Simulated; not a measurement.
# Mg2Si3: a trial structure relaxed, part 3 of 3

Aim: relax Mg2Si3 from this start, tetradymite type (R-3m, No. 166), and see where it ends.

DFT PBE, scalar-relativistic, plane waves, PAW. The steps go on from the part before.

### Step 4. The relaxation

input.yaml reads:

```yaml
crystal:
  lattice:
    - [1.7951489417, 1.0364297247, 8.8787443068]
    - [-1.7951489417, 1.0364297247, 8.8787443068]
    - [0.0, -2.0728594495, 8.8787443068]
  atoms:
    - { symbol: Mg, position: [0.4030506352, 0.4030506352, 0.4030506352] }
    - { symbol: Mg, position: [0.5969493648, 0.5969493648, 0.5969493648] }
    - { symbol: Si, position: [0.0, 0.0, 0.0] }
    - { symbol: Si, position: [0.1867620391, 0.1867620391, 0.1867620391] }
    - { symbol: Si, position: [0.8132379609, 0.8132379609, 0.8132379609] }
basis:
  ecutwfc: 420
kpoints:
  mp_grid: { grid: [12, 12, 12] }
hamiltonian:
  xc: pbe
scf:
  occupations: { method: gaussian, width: 0.1 }
output:
  forces: true
  stress: true
  eigenvalues: true
relax:
  adjacent_minimum: "off"
  f_tol: 0.01
  max_steps: 80
  cell: { stress_tol: 0.05 }
```

The run is started by

```
dft run input.yaml --threads 1 --pin off --max-ram 2560MiB --backend cpu --events-out ev --progress --plain --runs-dir out
```

The log of the run:

```text
Warning: RAYON_NUM_THREADS=1 ignored (pool sized by the plan → 1); use --threads N
basis.fft_grid_basis auto: the FFT boxes are laid along the combinations [[1, 0, -1], [0, 1, -1], [0, 0, 1]] of the cell's own vectors, 3.590, 3.590 and 9.118 Å long. The dense box has 24×24×64 points. Along the cell's own vectors, as sized, it would have 64×64×64, 7.11 times as many. Of the 12 symmetry operations that the crystal satisfies within crystal.symmetry.tolerance (time reversal apart; of a slab, those that keep its plane) the dense box along the cell's own vectors carries 12, and the one as laid loses 8 of those. basis.fft_grid_basis: typed keeps the cell's own vectors: state it where this run's energies or levels are differenced outside the engine with another run's, or held beside a run that keeps those vectors.
Engine: dft, aarch64-unknown-linux-gnu
Pseudopotentials: kind: paw
Pseudopotential: Mg, paw, valence charge 10, recommended cutoff 420 eV (normal), Mg.paw
Pseudopotential: Si, paw, valence charge 4, recommended cutoff 420 eV (normal), Si.paw
Functional definition: PBE
  parameter kappa = 0.804
  parameter beta = 0.06672455060314922
  exchange = pbe_x(kappa = kappa, mu = beta*pi^2/3)
  correlation = pbe_c(beta = beta)
Crystal: 5 atoms, lattice volume = 99.116 Å³
Basis set: ecut = 420 eV, 1907 PW (Γ), FFT grids on a1−a3, a2−a3, a3, exchange–correlation on 48×48×128 points (8 copies of the dense FFT grid, shifted against one another)
Bands: 21, of which v1, the nominal top of the filled ones, is band 16 counted from 1 (15 counted from 0)
Symmetry: 12 space group operations
Space group: R-3m (ITA 166), of the structure as read, at distance tolerance 4.6e-5 Å
k-points: 189 of 1728
Non-local potential: Mg, projectors of the file, l = 0: 3, l = 1: 2, l = 2: 1
Non-local potential: Si, projectors of the file, l = 0: 2, l = 1: 2, l = 2: 2
PAW form: soft (Blöchl's): semilocal exchange-correlation on the pseudo side does not see the compensation charge
PAW one-centre angular grid: Mg, 110 points (default); XC on 64 Gauss nodes
PAW one-centre angular grid: Si, 110 points (default); XC on 64 Gauss nodes
Initial density: superposition of atomic densities (neutral atoms: chi_scale 0, normalization atom), corrected by the library's trained network
Initial wavefunctions: pseudopotential atomic-orbital guess
Functional: x = pbe(κ = 0.804, μ = 0.2195149727645171), c = pbe(β = 0.06672455060314922)
SCF iter   1: F=—  HF=-5754.232879 eV  |F-HF|=—  |Δ(HF+E_count)|=         —  Δρ=3.27e-3  dr2=6.73e-2  ethr=1.77e-3  ⟨swp⟩=6.1  Hψ=20422  notcnv=0
preconditioner: auto → Kerker (q_TF=auto, 2.260 Å⁻¹)  [metal: Δε(μ)=0.015 eV  Ē_g=6.771 eV  σ=0.100 eV  W_gap=0.08  n_scr=24 (ndim 8)  ℏωp=14.9 eV  f_vac=0.000  D(μ)=1.61/eV (n_scr^D=4)]
SCF iter   2: F=—  HF=-5754.227405 eV  |F-HF|=—  |Δ(HF+E_count)|=   5.47e-3  Δρ=2.01e-3  dr2=2.72e-2  ethr=2.10e-4  ⟨swp⟩=1.0  Hψ=5481  notcnv=0  defer=2
SCF iter   3: F=—  HF=-5754.224103 eV  |F-HF|=—  |Δ(HF+E_count)|=   3.30e-3  Δρ=4.41e-4  dr2=4.42e-4  ethr=8.51e-5  ⟨swp⟩=1.9  Hψ=4206  notcnv=0  defer=2
SCF iter   4: F=—  HF=-5754.224019 eV  |F-HF|=—  |Δ(HF+E_count)|=   8.39e-5  Δρ=1.76e-4  dr2=8.36e-5  ethr=1.38e-6  ⟨swp⟩=3.0  Hψ=6926  notcnv=0  defer=2
SCF iter   5: F=—  HF=-5754.224016 eV  |F-HF|=—  |Δ(HF+E_count)|=   3.19e-6  Δρ=6.09e-5  dr2=1.06e-5  ethr=2.61e-7  ⟨swp⟩=2.7  Hψ=6903  notcnv=0  defer=2
SCF iter   6: F=—  HF=-5754.224014 eV  |F-HF|=—  |Δ(HF+E_count)|=   1.39e-6  Δρ=1.70e-5  dr2=4.06e-7  ethr=3.30e-8  ⟨swp⟩=1.9  Hψ=4283  notcnv=0  defer=2
SCF iter   7: F=-5754.224014 eV  HF=-5754.224014 eV  |F-HF|=1.70e-8  |Δ(HF+E_count)|=   4.10e-8  Δρ=4.59e-6  dr2=4.55e-8  ethr=3.13e-10  ⟨swp⟩=7.7  Hψ=17490  notcnv=0
SCF 1 converged in 7 iterations: F = -5754.224014 eV  dr2 = 4.55e-8
relax step   1: F+E_penalty+E_count = -5754.22401421 eV  Δ(F+E_penalty+E_count) = +0.000e0 eV  max|allowed force component| = 1.041e-1 eV/Å  Δτ_max = 0.0000 Å  P = +0.144 GPa  Ω = 99.116 Å³  (7 SCF iters, dr2 threshold 1.00e-7 eV, accepted)
Crystal: 5 atoms, lattice volume = 99.121 Å³
Basis set: ecut = 420 eV, 1919 PW (Γ), FFT grids on a1−a3, a2−a3, a3, exchange–correlation on 48×48×128 points (8 copies of the dense FFT grid, shifted against one another)
Initial density: handed on by an earlier stage of this run
Initial wavefunctions: those handed on with the density
iter 1 solved again at ethr=5.98e-5 eV; its pass at ethr=3.10e-3 eV (dr2=1.91e-2 eV) is discarded
SCF iter   1: F=—  HF=-5754.232092 eV  |F-HF|=—  |Δ(HF+E_count)|=         —  Δρ=1.59e-3  dr2=1.89e-2  ethr=5.98e-5  ⟨swp⟩=1.1  Hψ=19810  notcnv=0
preconditioner: auto → Kerker (q_TF=auto, 2.260 Å⁻¹)  [metal: Δε(μ)=0.003 eV  Ē_g=6.779 eV  σ=0.100 eV  W_gap=0.01  n_scr=24 (ndim 8)  ℏωp=14.9 eV  f_vac=0.000  D(μ)=1.62/eV (n_scr^D=4)]
SCF iter   2: F=—  HF=-5754.230621 eV  |F-HF|=—  |Δ(HF+E_count)|=   1.47e-3  Δρ=8.59e-4  dr2=6.44e-3  ethr=5.91e-5  ⟨swp⟩=1.0  Hψ=3969  notcnv=0
SCF iter   3: F=—  HF=-5754.229863 eV  |F-HF|=—  |Δ(HF+E_count)|=   7.58e-4  Δρ=1.69e-4  dr2=2.03e-4  ethr=2.01e-5  ⟨swp⟩=1.6  Hψ=4098  notcnv=0
SCF iter   4: F=—  HF=-5754.229849 eV  |F-HF|=—  |Δ(HF+E_count)|=   1.44e-5  Δρ=5.72e-5  dr2=8.81e-6  ethr=6.33e-7  ⟨swp⟩=1.9  Hψ=4363  notcnv=0
SCF iter   5: F=-5754.229847 eV  HF=-5754.229847 eV  |F-HF|=1.94e-7  |Δ(HF+E_count)|=   1.62e-6  Δρ=1.22e-5  dr2=3.68e-7  ethr=1.56e-9  ⟨swp⟩=4.3  Hψ=20022  notcnv=0
SCF 2 converged in 5 iterations: F = -5754.229847 eV  dr2 = 3.68e-7
relax step   2: F+E_penalty+E_count = -5754.22984700 eV  Δ(F+E_penalty+E_count) = -5.833e-3 eV  max|allowed force component| = 3.253e-2 eV/Å  Δτ_max = 0.0249 Å  P = -0.022 GPa  Ω = 99.121 Å³  energy of the carried Pulay correction = -4.739e-7 eV  (5 SCF iters, dr2 threshold 5.00e-7 eV, accepted)
Crystal: 5 atoms, lattice volume = 98.502 Å³
Basis set: ecut = 420 eV, 1915 PW (Γ), FFT grids on a1−a3, a2−a3, a3, exchange–correlation on 48×48×128 points (8 copies of the dense FFT grid, shifted against one another)
iter 1 solved again at ethr=8.03e-5 eV; its pass at ethr=3.10e-3 eV (dr2=2.57e-2 eV) is discarded
SCF iter   1: F=—  HF=-5754.232729 eV  |F-HF|=—  |Δ(HF+E_count)|=         —  Δρ=1.82e-3  dr2=2.59e-2  ethr=8.03e-5  ⟨swp⟩=1.0  Hψ=22456  notcnv=0
preconditioner: auto → Kerker (q_TF=auto, 2.262 Å⁻¹)  [metal: Δε(μ)=0.015 eV  Ē_g=6.787 eV  σ=0.100 eV  W_gap=0.08  n_scr=24 (ndim 8)  ℏωp=15.0 eV  f_vac=0.000  D(μ)=1.33/eV (n_scr^D=4)]
SCF iter   2: F=—  HF=-5754.230968 eV  |F-HF|=—  |Δ(HF+E_count)|=   1.76e-3  Δρ=1.12e-3  dr2=1.08e-2  ethr=8.03e-5  ⟨swp⟩=1.0  Hψ=3969  notcnv=0
SCF iter   3: F=—  HF=-5754.229821 eV  |F-HF|=—  |Δ(HF+E_count)|=   1.15e-3  Δρ=2.92e-4  dr2=1.24e-4  ethr=3.37e-5  ⟨swp⟩=1.7  Hψ=4111  notcnv=0
SCF iter   4: F=—  HF=-5754.229806 eV  |F-HF|=—  |Δ(HF+E_count)|=   1.43e-5  Δρ=8.78e-5  dr2=9.94e-5  ethr=3.88e-7  ⟨swp⟩=2.0  Hψ=5252  notcnv=0
SCF iter   5: F=—  HF=-5754.229796 eV  |F-HF|=—  |Δ(HF+E_count)|=   1.05e-5  Δρ=2.93e-5  dr2=1.82e-6  ethr=3.11e-7  ⟨swp⟩=1.2  Hψ=4001  notcnv=0
SCF iter   6: F=-5754.229796 eV  HF=-5754.229796 eV  |F-HF|=1.50e-7  |Δ(HF+E_count)|=   3.21e-8  Δρ=6.35e-6  dr2=1.65e-7  ethr=8.63e-10  ⟨swp⟩=6.6  Hψ=17517  notcnv=0
SCF 3 converged in 6 iterations: F = -5754.229796 eV  dr2 = 1.65e-7
relax step   3: F+E_penalty+E_count = -5754.22979566 eV  Δ(F+E_penalty+E_count) = +5.134e-5 eV  max|allowed force component| = 8.264e-2 eV/Å  Δτ_max = 0.0129 Å  P = +0.045 GPa  Ω = 98.502 Å³  energy of the carried Pulay correction = +5.412e-5 eV  (6 SCF iters, dr2 threshold 2.76e-7 eV, rejected (line search))
Crystal: 5 atoms, lattice volume = 98.961 Å³
Basis set: ecut = 420 eV, 1921 PW (Γ), FFT grids on a1−a3, a2−a3, a3, exchange–correlation on 48×48×128 points (8 copies of the dense FFT grid, shifted against one another)
iter 1 solved again at ethr=9.42e-6 eV; its pass at ethr=3.10e-3 eV (dr2=3.02e-3 eV) is discarded
SCF iter   1: F=—  HF=-5754.231822 eV  |F-HF|=—  |Δ(HF+E_count)|=         —  Δρ=9.45e-4  dr2=2.95e-3  ethr=9.42e-6  ⟨swp⟩=1.9  Hψ=21820  notcnv=0
preconditioner: auto → Kerker (q_TF=auto, 2.260 Å⁻¹)  [metal: Δε(μ)=0.009 eV  Ē_g=6.776 eV  σ=0.100 eV  W_gap=0.05  n_scr=24 (ndim 8)  ℏωp=14.9 eV  f_vac=0.000  D(μ)=1.60/eV (n_scr^D=4)]
SCF iter   2: F=—  HF=-5754.231647 eV  |F-HF|=—  |Δ(HF+E_count)|=   1.75e-4  Δρ=5.80e-4  dr2=1.22e-3  ethr=9.22e-6  ⟨swp⟩=1.0  Hψ=3969  notcnv=0
SCF iter   3: F=—  HF=-5754.231527 eV  |F-HF|=—  |Δ(HF+E_count)|=   1.20e-4  Δρ=9.38e-5  dr2=5.35e-5  ethr=3.82e-6  ⟨swp⟩=1.5  Hψ=4063  notcnv=0
SCF iter   4: F=—  HF=-5754.231532 eV  |F-HF|=—  |Δ(HF+E_count)|=   5.01e-6  Δρ=3.87e-5  dr2=3.83e-6  ethr=1.67e-7  ⟨swp⟩=1.9  Hψ=4351  notcnv=0
SCF iter   5: F=—  HF=-5754.231531 eV  |F-HF|=—  |Δ(HF+E_count)|=   8.87e-7  Δρ=9.08e-6  dr2=8.92e-8  ethr=1.20e-8  ⟨swp⟩=2.0  Hψ=5166  notcnv=0
SCF iter   6: F=—  HF=-5754.231531 eV  |F-HF|=—  |Δ(HF+E_count)|=   3.84e-7  Δρ=3.06e-6  dr2=1.69e-8  ethr=2.79e-10  ⟨swp⟩=2.3  Hψ=6266  notcnv=0
SCF iter   7: F=—  HF=-5754.231531 eV  |F-HF|=—  |Δ(HF+E_count)|=   1.47e-9  Δρ=6.56e-7  dr2=6.99e-10  ethr=5.29e-11  ⟨swp⟩=2.6  Hψ=6543  notcnv=0
SCF iter   8: F=-5754.231531 eV  HF=-5754.231531 eV  |F-HF|=9.09e-13  |Δ(HF+E_count)|=  8.64e-11  Δρ=1.56e-7  dr2=3.24e-11  ethr=1.00e-12  ⟨swp⟩=3.5  Hψ=15838  notcnv=0
the search or the solves at the SCF's close seem to have found levels that the self-consistency loop had missed (the run counts 1). By its estimate they hold under 1e-12 electrons; where the run keeps them, the occupations were computed again with them
SCF 4 converged in 8 iterations: F = -5754.231531 eV  dr2 = 3.24e-11
relax step   4: F+E_penalty+E_count = -5754.23153147 eV  Δ(F+E_penalty+E_count) = -1.684e-3 eV  max|allowed force component| = 2.826e-2 eV/Å  Δτ_max = 0.0069 Å  P = -0.036 GPa  Ω = 98.961 Å³  energy of the carried Pulay correction = +1.358e-5 eV  (8 SCF iters, accepted)
Crystal: 5 atoms, lattice volume = 98.954 Å³
iter 1 solved again at ethr=1.06e-6 eV; its pass at ethr=3.10e-3 eV (dr2=3.39e-4 eV) is discarded
SCF iter   1: F=—  HF=-5754.231682 eV  |F-HF|=—  |Δ(HF+E_count)|=         —  Δρ=2.51e-4  dr2=3.36e-4  ethr=1.06e-6  ⟨swp⟩=2.7  Hψ=21408  notcnv=0
preconditioner: auto → Kerker (q_TF=auto, 2.260 Å⁻¹)  [metal: Δε(μ)=0.015 eV  Ē_g=6.779 eV  σ=0.100 eV  W_gap=0.08  n_scr=24 (ndim 8)  ℏωp=14.9 eV  f_vac=0.000  D(μ)=1.42/eV (n_scr^D=4)]
SCF iter   2: F=—  HF=-5754.231654 eV  |F-HF|=—  |Δ(HF+E_count)|=   2.76e-5  Δρ=1.38e-4  dr2=1.23e-4  ethr=1.05e-6  ⟨swp⟩=1.0  Hψ=3969  notcnv=0
SCF iter   3: F=—  HF=-5754.231640 eV  |F-HF|=—  |Δ(HF+E_count)|=   1.47e-5  Δρ=2.15e-5  dr2=4.73e-6  ethr=3.85e-7  ⟨swp⟩=1.6  Hψ=4101  notcnv=0
SCF iter   4: F=—  HF=-5754.231648 eV  |F-HF|=—  |Δ(HF+E_count)|=   7.81e-6  Δρ=9.35e-6  dr2=2.22e-7  ethr=1.48e-8  ⟨swp⟩=1.7  Hψ=4176  notcnv=0
SCF iter   5: F=-5754.231647 eV  HF=-5754.231647 eV  |F-HF|=4.00e-9  |Δ(HF+E_count)|=   5.06e-8  Δρ=2.49e-6  dr2=8.29e-9  ethr=1.56e-10  ⟨swp⟩=5.4  Hψ=15257  notcnv=0
SCF 5 converged in 5 iterations: F = -5754.231647 eV  dr2 = 8.29e-9
relax step   5: F+E_penalty+E_count = -5754.23164748 eV  Δ(F+E_penalty+E_count) = -1.160e-4 eV  max|allowed force component| = 8.473e-3 eV/Å  Δτ_max = 0.0048 Å  P = -0.028 GPa  Ω = 98.954 Å³  energy of the carried Pulay correction = +1.423e-5 eV  (5 SCF iters, dr2 threshold 4.99e-8 eV, accepted)
Initial wavefunctions: pseudopotential atomic-orbital guess (no wavefunctions were taken with the density)
iter 1 solved again at ethr=6.10e-8 eV; its pass at ethr=3.10e-3 eV (dr2=1.95e-5 eV) is discarded
SCF iter   1: F=—  HF=-5754.231661 eV  |F-HF|=—  |Δ(HF+E_count)|=         —  Δρ=2.11e-5  dr2=2.27e-8  ethr=6.10e-8  ⟨swp⟩=3.0  Hψ=30372  notcnv=0
preconditioner: auto → Kerker (q_TF=auto, 2.260 Å⁻¹)  [metal: Δε(μ)=0.016 eV  Ē_g=6.778 eV  σ=0.100 eV  W_gap=0.09  n_scr=24 (ndim 8)  ℏωp=14.9 eV  f_vac=0.000  D(μ)=1.45/eV (n_scr^D=4)]
SCF iter   2: F=—  HF=-5754.231673 eV  |F-HF|=—  |Δ(HF+E_count)|=   1.19e-5  Δρ=1.09e-5  dr2=9.54e-9  ethr=7.10e-11  ⟨swp⟩=2.0  Hψ=6998  notcnv=0
SCF iter   3: F=—  HF=-5754.231674 eV  |F-HF|=—  |Δ(HF+E_count)|=   6.68e-7  Δρ=7.02e-7  dr2=1.55e-9  ethr=2.98e-11  ⟨swp⟩=2.0  Hψ=5451  notcnv=0
SCF iter   4: F=—  HF=-5754.231674 eV  |F-HF|=—  |Δ(HF+E_count)|=  3.27e-11  Δρ=3.52e-7  dr2=4.48e-10  ethr=4.86e-12  ⟨swp⟩=1.0  Hψ=3973  notcnv=0
SCF iter   5: F=-5754.231674 eV  HF=-5754.231674 eV  |F-HF|=8.19e-12  |Δ(HF+E_count)|=  2.70e-10  Δρ=6.35e-8  dr2=1.02e-11  ethr=1.00e-12  ⟨swp⟩=3.6  Hψ=14382  notcnv=0
SCF 6 converged in 5 iterations: F = -5754.231674 eV  dr2 = 1.02e-11
relax step   6: F+E_penalty+E_count = -5754.23167401 eV  Δ(F+E_penalty+E_count) = -2.653e-5 eV  max|allowed force component| = 8.490e-3 eV/Å  Δτ_max = 0.0000 Å  P = -0.027 GPa  Ω = 98.954 Å³  stress off target by 3.65e-2 GPa  SCF on the basis re-selected at this cell (its energy is not comparable with the rows above)  (5 SCF iters)
basis re-selected at this cell: Δ(F+E_penalty+E_count) = -2.653e-5 eV, ΔP = +0.000 GPa vs the last step (what re-selecting the basis moved, of the pressure what is left beyond the Pulay correction that the steps carried, after the strain that the cell walked since its last selection, with what the two solves' SCF thresholds leave and, on support functions, any second-order correction that the steps lacked; it is no measure of the basis error at this ecutwfc). This SCF's stress stands 3.65e-2 GPa from its target on what of the cell is left free (relax.cell.stress_tol is 5.00e-2 GPa) and its largest allowed force component is 8.49e-3 eV/Å (relax.f_tol is 1.00e-2 eV/Å): within both
SCF converged after 5 iterations
Free energy (F): -5754.231674 eV
Harris-Foulkes:  -5754.231674 eV  (|F-HF|=8.19e-12)
Internal energy: -5754.224434 eV  (E = F + TS)
E sigma→0 (E₀):  -5754.228054 eV
Entropy (-TS):   -0.007240 eV (-1.448 meV/atom)
Fermi energy:    6.548903 eV
--- Per-component energies (eV) ---
  E_band       = -677.585824
  E_kinetic    = 269.051753
  E_local      = -3476.179665  (includes V_loc(G=0)·N_el)
  E_nonlocal   = 269.402428
  E_hartree    = 1268.886488
  E_xc         = -222.449851
  E_vxc        = -213.533470  (∫ρ·V_xc dr)
  E_paw        = -2123.021398  (= ΣΔE_a)
  E_vpaw       = -64.099872  (= ΣTr[D̂ρ^β])
  E_aug_tail   = 0.000011  (compensation charges beyond the density's cutoff)
  E_ewald      = -1739.914199
  E_smearing   = -0.007240  (= −TS)
  E_closure    = 0.000000  (closes the sum)
  Σ components = -5754.231674   (vs F -5754.231674, Δ=0.00e0)
--- Forces (eV/Å), atoms counted from 1 ---
  atom   1  Mg     0.00000000     0.00000000    -0.00523616
  atom   2  Mg     0.00000000    -0.00000000     0.00523616
  atom   3  Si    -0.00000000     0.00000000     0.00000000
  atom   4  Si     0.00000000     0.00000000    -0.00848995
  atom   5  Si     0.00000000    -0.00000000     0.00848995
  max |Σ_I F_I| component: 9.25e-18 eV/Å
--- Stress (GPa, compression-positive) ---
       -0.036479       0.000000       0.000000
        0.000000      -0.036479      -0.000000
        0.000000      -0.000000      -0.009171
  P = ⅓ Tr σ = -0.0274 GPa (-0.274 kbar)
--- Band table (eV; the first three rows and the last of 189) ---
  k-point 0: bands = ["-69.5253", "-69.5253", "-36.2788", "-36.2784", "-36.2770", "-36.2770", "-36.2770", "-36.2770", "-5.0798", "-2.5127", "-0.2672", "3.6324", "4.3047", "7.1213", "7.1213", "9.7122", "9.7122", "10.1675", "10.1675", "10.9287", "11.6166"]
  k-point 1: bands = ["-69.5253", "-69.5253", "-36.2788", "-36.2783", "-36.2774", "-36.2774", "-36.2771", "-36.2771", "-4.9791", "-2.4177", "-0.1636", "3.6776", "4.4336", "6.3122", "6.8496", "8.9536", "9.4905", "9.8533", "10.5320", "11.3576", "11.6568"]
  k-point 2: bands = ["-69.5252", "-69.5252", "-36.2787", "-36.2786", "-36.2785", "-36.2782", "-36.2774", "-36.2774", "-4.6784", "-2.1357", "0.1423", "3.7954", "4.7677", "4.8418", "6.3049", "7.4819", "9.0115", "9.0504", "10.5474", "11.1732", "11.8229"]
  k-point 188: bands = ["-69.5253", "-69.5253", "-36.2788", "-36.2784", "-36.2770", "-36.2770", "-36.2770", "-36.2770", "-5.0665", "-2.6521", "0.4382", "1.8132", "6.6475", "7.1195", "7.1195", "8.8148", "9.7315", "9.7315", "10.1611", "10.1611", "10.9624"]
--- Relaxed structure (5 steps of the walk, 4 accepted, 1 SCFs on fresh bases) ---
  F+E_penalty+E_count = -5754.23167401 eV   max|allowed force component| = 8.490e-3 eV/Å   (the final SCF, on the basis selected at the relaxed cell)
  cell:  # Å, volume = 98.9539 Å³
    - [1.7798838437404694, 1.0276164162928985, 9.016935994970535]
    - [-1.7798838437404694, 1.0276164162928985, 9.016935994970535]
    - [-4.939569027307879e-33, -2.0552328326365763, 9.016935994964749]
  atoms:
    - { symbol: Mg, position: [0.4044239550416501, 0.4044239550416501, 0.4044239550416501] }
    - { symbol: Mg, position: [0.5955760449583501, 0.5955760449583501, 0.5955760449583501] }
    - { symbol: Si, position: [-1.9537937077992014e-20, -1.9537937077992435e-20, -1.9537937077938825e-20] }
    - { symbol: Si, position: [0.18695723458887686, 0.18695723458887686, 0.18695723458887686] }
    - { symbol: Si, position: [0.8130427654111233, 0.8130427654111233, 0.8130427654111233] }
```

It took 2.2 min on 1 thread of Arm Neoverse V2, shared host; peak memory 0.57 GiB.

The steps of the relaxation:

| step | E - E(step 1) (eV/cell) | largest force component (eV/Å) | pressure (GPa) | volume (Å³) |
| --- | --- | --- | --- | --- |
| 1 | 0.0000 | 0.1041 | 0.14 | 99.12 |
| 2 | -0.0058 | 0.0325 | -0.02 | 99.12 |
| 3 | -0.0058 | 0.0826 | 0.04 | 98.50 |
| 4 | -0.0075 | 0.0283 | -0.04 | 98.96 |
| 5 | -0.0076 | 0.0085 | -0.03 | 98.95 |
| 6 | -0.0077 | 0.0085 | -0.03 | 98.95 |

Step 1 is the start. Step 6 repeats the geometry before it on a plane-wave basis chosen anew for that cell, so its energy need not be comparable with the rows above. Step 3 was tried and not accepted.

Lengths and angles in the start's conventional setting:

|  | before | after | change |
| --- | --- | --- | --- |
| a (Å) | 3.590 | 3.560 | -0.9 % |
| b (Å) | 3.590 | 3.560 | -0.9 % |
| c (Å) | 26.636 | 27.051 | +1.6 % |
| volume (Å³/atom) | 19.82 | 19.79 | -0.2 % |
| shortest distance (Å) | 2.333 | 2.330 | -0.1 % |
| space group (0.01 Å) | R-3m | R-3m | same |

Forces and stress were held to the start's 12 operations: a distortion of lower symmetry was not tested.

### Step 5. Results

What follows sums up all 3 parts. Changes of volume or cell count from the first structure of part 1.

Formation energies count from the elements, computed with the same settings in runs not shown here.

```
                          quantity                                                                        value
               cell (conventional)  a = 3.560 Å, b = 3.560 Å, c = 27.051 Å, α = 90.00°, β = 90.00°, γ = 120.00°
                       space group                                                               R-3m (No. 166)
                            volume                                                                19.79 Å³/atom
                   gap on the mesh                                                                 none (metal)
formation energy from the elements                                                               +0.161 eV/atom
```

The space group stayed R-3m, and from the first guess the volume went from 19.68 to 19.79 Å³/atom. The formation energy of +0.16 eV/atom is positive, so the elements lie lower than this structure; another structure of the compound can lie lower.
